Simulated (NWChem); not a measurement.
```tsv
	SMILES	formula	geometry optimised at
A	BrC(Br)(Br)Br	CBr4	PBE0/def2-SVP
B	C1=CCCC=C1	C6H8	PBE0/def2-SVP
C	O[Si@]1(F)C=CO1	C2H3FO2Si	PBE0/def2-SVP
D	CCOCC	C4H10O	PBE-D3(BJ)/def2-SVP
```

Q: Rank by dipole moment, lowest first, as NWChem gives it at B3LYP/6-31G*. Flexible species stand in one conformer each, which need not be the lowest.

A: A (0.00 D), B (0.38 D), D (1.12 D), C (3.18 D)
